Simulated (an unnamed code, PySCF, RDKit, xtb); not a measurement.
# C2H7GaO3: ranking a sample of isomers

Which of a sample of isomers of C2H7GaO3 is the most stable in the gas at 298.15 K, and what are its properties? The sample is small against all isomers, and the most stable one of this formula need not be in it. One structure proposed beforehand is put among the starts (marked given), to see whether the search confirms or beats it.

Plan: many cheap relaxations first (GFN2-xTB), then density-functional screening, relaxation at PBE0-D4/def2-SVP, vibrations (at GFN2-xTB) and a final energy. The numbers are computed, not measured.

4 further runs of the same task are left out: 4 set aside as unsound or not needed.

### 1 Candidates

Isomers were drawn by moving bonds and hydrogen atoms under normal valences; this is a sample, not all of them. O–O, O–halogen and N–halogen bonds and N–N–N chains are not drawn. That gives 12 candidates. 11 further drawn patterns joined in a later round (c039, c708, c595, c431, c544, c740, c871, c482 and others).

| label | SMILES | spin |
| --- | --- | --- |
| c066 | C[O][Ga]([OH])[O]C | singlet |
| c077 | CO[C@H](O)[GaH][OH] | singlet |
| c190 | COC[O][GaH][OH] | singlet |
| c288 | OC[CH2][Ga]([OH])[OH] | singlet |
| c405 | C[C@H](O)[O][GaH][OH] | singlet |
| c470 | OC[C@H](O)[GaH][OH] | singlet |
| c477 | C[O][GaH][O]CO | singlet |
| c633 | OC[O][GaH][CH2]O | singlet |
| c754 | OCC[O][GaH][OH] | singlet |
| c806 | OCO[CH2][GaH][OH] | singlet |
| c956 | CO[C@H](O)[O][GaH2] | singlet |
| c980 | CC[O][Ga]([OH])[OH] | singlet |

Candidates are built by distance geometry, with a force field where one applies, in up to four conformers (letters a to d).

### 2 Cheap relaxation of all starts

All 54 starts are relaxed the same way. One of them, c077a (drawn by moving bonds, embedded by distance geometry), in full:

File start.xyz:

```xyz
13
c077a
C      0.504870     1.217233     0.791458
C     -1.063586     0.070745    -0.563673
Ga    -1.001754    -1.821203    -0.394909
O     -0.719534     0.540459     0.716391
O     -2.217526     0.665021    -0.874348
O     -2.606554    -2.599833     0.694887
H      0.687740     1.561051     1.848152
H      1.414215     0.646136     0.465645
H      0.477850     2.184826     0.212651
H     -0.247456     0.426482    -1.234471
H     -2.675648     1.101144    -0.144346
H     -0.251755    -2.684493    -1.343570
H     -3.205973    -1.793195     0.547121
```

The run is started by

```bash
$ xtb start.xyz --gfn 2 --opt
```

Standard output (excerpt; [...] marks lines left out):

```text
* xtb version 6.7.1
[...]
          :  # basis functions                  37          :
[...]
          :  # electrons                        36          :
[...]
          :  Hamiltonian                  GFN2-xTB          :
[...]
          :  net charge                          0          :
          :  unpaired electrons                  0          :
[...]
   *** convergence criteria satisfied after 12 iterations ***
[...]
   *** GEOMETRY OPTIMIZATION CONVERGED AFTER 55 ITERATIONS ***
[...]
   *** convergence criteria satisfied after 3 iterations ***
[...]
         ::                     SUMMARY                     ::
         :::::::::::::::::::::::::::::::::::::::::::::::::::::
         :: total energy             -21.263520650719 Eh    ::
         :: gradient norm              0.000462197294 Eh/a0 ::
         :: HOMO-LUMO gap              3.884996960658 eV    ::
         ::.................................................::
         :: SCC energy               -21.398534509964 Eh    ::
         :: -> isotropic ES            0.075774461220 Eh    ::
         :: -> anisotropic ES         -0.000337371783 Eh    ::
         :: -> anisotropic XC         -0.000276344937 Eh    ::
         :: -> dispersion             -0.007204009950 Eh    ::
         :: repulsion energy           0.135013859245 Eh    ::
         :: add. restraining           0.000000000000 Eh    ::
         :: total charge              -0.000000000000 e     ::
         :::::::::::::::::::::::::::::::::::::::::::::::::::::
[...]
        18        2.0000           -0.3811958             -10.3729 (HOMO)
        19                         -0.2384248              -6.4879 (LUMO)
[...]
          | TOTAL ENERGY              -21.263520650719 Eh   |
          | GRADIENT NORM               0.000462197294 Eh/α |
          | HOMO-LUMO GAP               3.884996960658 eV   |
           -------------------------------------------------
[...]
```

### 3 Distinct minima at GFN2-xTB

54 of the 54 relaxations converged; the search merged 4 into others by its test of bonds and energy. 50 distinct structures remain, the lowest 22 here:

| label | start | SMILES after | spin | energy (kcal/mol) | note |
| --- | --- | --- | --- | --- | --- |
| c980d | drawn | CC[O][Ga]([OH])[OH] | singlet | 0.0 |  |
| c980c | drawn | CC[O][Ga]([OH])[OH] | singlet | 3.2 |  |
| c980a | drawn | CC[O][Ga]([OH])[OH] | singlet | 3.4 |  |
| c405d | drawn | [CH3][CH]1[O][GaH]([OH])[OH]1 ‡ | singlet | 4.7 | bonds changed |
| c405c | drawn | [CH3][CH]([OH])[O][GaH][OH] ‡ | singlet | 5.6 |  |
| c405b | drawn | [CH3][CH]([OH])[O][GaH][OH] ‡ | singlet | 6.4 |  |
| c470c | drawn | [OH][CH2][CH2][OH].[OH][Ga] ‡ | singlet | 9.6 | fell apart |
| c754a | drawn | [OH][CH2][CH2][O][GaH][OH] ‡ | singlet | 11.4 |  |
| c754b | drawn | OCC[O][GaH][OH] | singlet | 12.0 |  |
| c288a | drawn | OC[CH2][Ga]([OH])[OH] | singlet | 14.3 |  |
| c066b | drawn | C[O][Ga]([OH])[O]C | singlet | 16.3 |  |
| c288c | drawn | OC[CH2][Ga]([OH])[OH] | singlet | 16.5 |  |
| c190a | drawn | COC[O][GaH][OH] | singlet | 17.4 |  |
| c544a | drawn | [CH3][Ga]([OH])[O]CO | singlet | 18.8 |  |
| c066a | given | C[O][Ga]([OH])[O]C | singlet | 19.2 |  |
| c066d | drawn | C[O][Ga]([OH])[O]C | singlet | 20.2 |  |
| c708a | drawn | C[CH](O)[Ga]([OH])[OH] | singlet | 21.3 |  |
| c754c | drawn | OCC[O][GaH][OH] | singlet | 23.8 |  |
| c477a | drawn | [CH3][O][GaH][O][CH2][OH] ‡ | singlet | 23.9 |  |
| c431a | drawn | CO[CH2][Ga]([OH])[OH] | singlet | 24.2 |  |
| c477d | drawn | [CH3][O][GaH][O][CH2][OH] ‡ | singlet | 24.6 |  |
| c477b | drawn | C[O][GaH][O]CO | singlet | 24.7 |  |

‡ marks the bonded skeleton alone, with all bonds drawn single: no Lewis structure was assigned that passes a check against the bond lengths.

### 4 Second filter: single points

A choice of the minima (the low ones first, few conformers of a pattern, up to a cap) and the lowest that fell apart get a single point at r2SCAN-D4/def2-SVP on the tight-binding geometry, and one at HF/STO-3G for comparison. Some singlets are also tried as triplets at the same geometry (label ending in t). Within 30 kcal/mol but not screened, among others: c980a, c405b, c544a, c066d, c708a, c754c, c477a, c431a, c477d, c477b and 7 more. The first, c066a:

File input.yaml:

```yaml
crystal:
  periodic: [false, false, false]
  atoms:
    - symbol: C
      position_ang: [0.528440, -1.432640, 1.517190]
    - symbol: C
      position_ang: [-1.926510, 0.875010, -0.831730]
    - symbol: Ga
      position_ang: [0.961810, 0.535230, -0.632290]
    - symbol: O
      position_ang: [1.312460, -0.654020, 0.637190]
    - symbol: O
      position_ang: [2.367380, 1.183770, -1.412230]
    - symbol: O
      position_ang: [-0.588510, 1.142540, -1.207870]
    - symbol: H
      position_ang: [1.026300, -2.400180, 1.625470]
    - symbol: H
      position_ang: [-0.484540, -1.602550, 1.143040]
    - symbol: H
      position_ang: [0.468740, -0.946050, 2.494000]
    - symbol: H
      position_ang: [3.199310, 0.828220, -1.095460]
    - symbol: H
      position_ang: [-2.514000, 1.746970, -1.133210]
    - symbol: H
      position_ang: [-2.307390, -0.009410, -1.351560]
    - symbol: H
      position_ang: [-2.043480, 0.733130, 0.247450]
basis:
  gaussian: {orbitals: def2-SVP}
total_charge: 0
hamiltonian: {xc: {name: r2SCAN}, dispersion: d4}
scf: {lower_state_search: "off"}
output: {orbitals: {seedname: orbitals}}
```

The run is started by

```bash
$ dft run input.yaml --threads 2 --pin off --max-ram 6090MiB --events-out events.jsonl --progress --plain --runs-dir runs
```

Standard output (excerpt; [...] marks lines left out):

```text
Warning: RAYON_NUM_THREADS=2 ignored (pool sized by the plan → 2); use --threads N
Functional definition: r2SCAN
  name "r2SCAN"
[...]
1506 factors; their error is unknown
[...]
mean field -60690.86043422 eV, -2230.3479832148 hartree, gradient 6.8e-6 eV, S^2 0.000000; 0 other end points of the search recorded, 0 dependent functions left out
reference -60690.86044769 eV, -2230.3479837101 hartree; 37, 37 occupied and 100, 100 virtual orbitals, 1506 factors
Total energy: -60690.92507394 eV, -2230.3503586807 hartree
Checks for a lower state left out: stability, starts, cluster_reference, orbital_swaps, neighbouring_geometries, increment
```

Wall time 3.3 s (2 threads of Arm Neoverse V2, shared host); peak memory 0.18 GiB.

Relative energies in kcal/mol, each column from its lowest structure that stays in one piece:

| label | SMILES | spin | GFN2-xTB | HF/STO-3G | r2SCAN-D4/def2-SVP |
| --- | --- | --- | --- | --- | --- |
| c980d | CC[O][Ga]([OH])[OH] | singlet | 0.0 | 0.0 | 0.0 |
| c980c | CC[O][Ga]([OH])[OH] | singlet | 3.2 | 1.6 | 2.3 |
| c288a | OC[CH2][Ga]([OH])[OH] | singlet | 14.3 | 14.9 | 11.6 |
| c405c | [CH3][CH]([OH])[O][GaH][OH] ‡ | singlet | 5.6 | 5.5 | 13.6 |
| c288c | OC[CH2][Ga]([OH])[OH] | singlet | 16.5 | 15.0 | 15.2 |
| c405d | [CH3][CH]1[O][GaH]([OH])[OH]1 ‡ | singlet | 4.7 | 6.5 | 15.3 |
| c066b | C[O][Ga]([OH])[O]C | singlet | 16.3 | 5.8 | 16.8 |
| c066a | C[O][Ga]([OH])[O]C | singlet | 19.2 | 7.8 | 19.2 |
| c754b | OCC[O][GaH][OH] | singlet | 12.0 | 9.6 | 21.3 |
| c754a | [OH][CH2][CH2][O][GaH][OH] ‡ | singlet | 11.4 | 11.0 | 23.0 |
| c190a | COC[O][GaH][OH] | singlet | 17.4 | 16.1 | 34.1 |
| c470c | [OH][CH2][CH2][OH].[OH][Ga] ‡ | singlet | 9.6 | 84.0 | 41.4 |
| c980dt | CC[O][Ga]([OH])[OH] | triplet | – | – | 126.9 |
| c288at | OC[CH2][Ga]([OH])[OH] | triplet | – | – | 150.8 |

‡ marks the bonded skeleton alone, with all bonds drawn single: no Lewis structure was assigned that passes a check against the bond lengths.

Measured from c980d, GFN2-xTB misplaces c190a by 17 kcal/mol against r2SCAN-D4/def2-SVP, so minima dropped on its energies alone could hide the lowest isomer.

### 5 A second relaxation of flagged starts

The search flagged some starts as rearranged, broken or without a Lewis structure after GFN2-xTB; these are relaxed at r2SCAN-D4/def2-SVP instead (label ending in r). The first, c633ar:

File input.yaml:

```yaml
crystal:
  periodic: [false, false, false]
  atoms:
    - {symbol: C, position_ang: [-0.180234, -0.885680, 0.317522]}
    - {symbol: C, position_ang: [1.083733, 2.489435, 1.179320]}
    - {symbol: Ga, position_ang: [0.359170, 1.153321, 0.632368]}
    - {symbol: O, position_ang: [-1.339750, -0.524647, 1.023624]}
    - {symbol: O, position_ang: [0.204910, 0.199586, -0.472207]}
    - {symbol: O, position_ang: [1.338592, 1.781888, 2.324226]}
    - {symbol: H, position_ang: [-1.088536, 0.189195, 1.654717]}
    - {symbol: H, position_ang: [-0.385712, -1.770814, -0.283131]}
    - {symbol: H, position_ang: [0.633936, -1.094940, 1.043002]}
    - {symbol: H, position_ang: [1.730376, 1.452650, -0.813113]}
    - {symbol: H, position_ang: [-0.061549, 2.753161, 1.166894]}
    - {symbol: H, position_ang: [1.601448, 3.473123, 1.205716]}
    - {symbol: H, position_ang: [1.934582, 1.029277, 2.056802]}
basis:
  gaussian:
    orbitals: def2-SVP
total_charge: 0
hamiltonian:
  xc: r2scan
  dispersion: d4
scf:
  lower_state_search: off
relax:
  f_tol: 0.01
output: {orbitals: {seedname: orbitals}}
```

The run is started by

```bash
$ dft run input.yaml --threads 2 --pin off --max-ram 6090MiB --events-out events.jsonl --progress --plain --runs-dir runs
```

Standard output (excerpt; [...] marks lines left out):

```text
Warning: RAYON_NUM_THREADS=2 ignored (pool sized by the plan → 2); use --threads N
[...]
[... 2 set-up lines as earlier in the session ...]
[...]
1506 factors; their error is unknown
[...]
mean field -60677.09891979 eV, -2229.8422568876 hartree, gradient 8.9e-6 eV, S^2 0.000000; 0 other end points of the search recorded, 0 dependent functions left out
[...]
reference -60677.09893209 eV, -2229.8422573394 hartree; 37, 37 occupied and 100, 100 virtual orbitals, 1506 factors
[...]
Atom 9 at     0.412545     1.664762    -1.793954 Å, force     0.000890     0.000171    -0.002058 eV/Å
Atom 10 at     0.217465     3.231410     1.494126 Å, force     0.001157    -0.001229    -0.001746 eV/Å
Atom 11 at     1.951451     2.869380     1.499624 Å, force    -0.002460    -0.000964    -0.001528 eV/Å
Atom 12 at     1.334182     0.767162     2.342174 Å, force    -0.001788    -0.000617     0.001444 eV/Å
Dipole moment:     0.008571     0.121310     0.112001 e Å
Checks for a lower state left out: stability, starts, cluster_reference, orbital_swaps, neighbouring_geometries, increment
```

It took 2.2 min on 2 threads of Arm Neoverse V2, shared host; peak memory 0.19 GiB.

Energies at r2SCAN-D4/def2-SVP after that relaxation, from the lowest structure of the screen (which was not relaxed at this level):

| label | SMILES | spin | energy (kcal/mol) |
| --- | --- | --- | --- |
| c633ar | [OH][CH2][GaH]1[O][CH2][OH]1 ‡ | singlet | 43.1 |

‡ marks the bonded skeleton alone, with all bonds drawn single: no Lewis structure was assigned that passes a check against the bond lengths.

(Continued in part 2 of 3.)
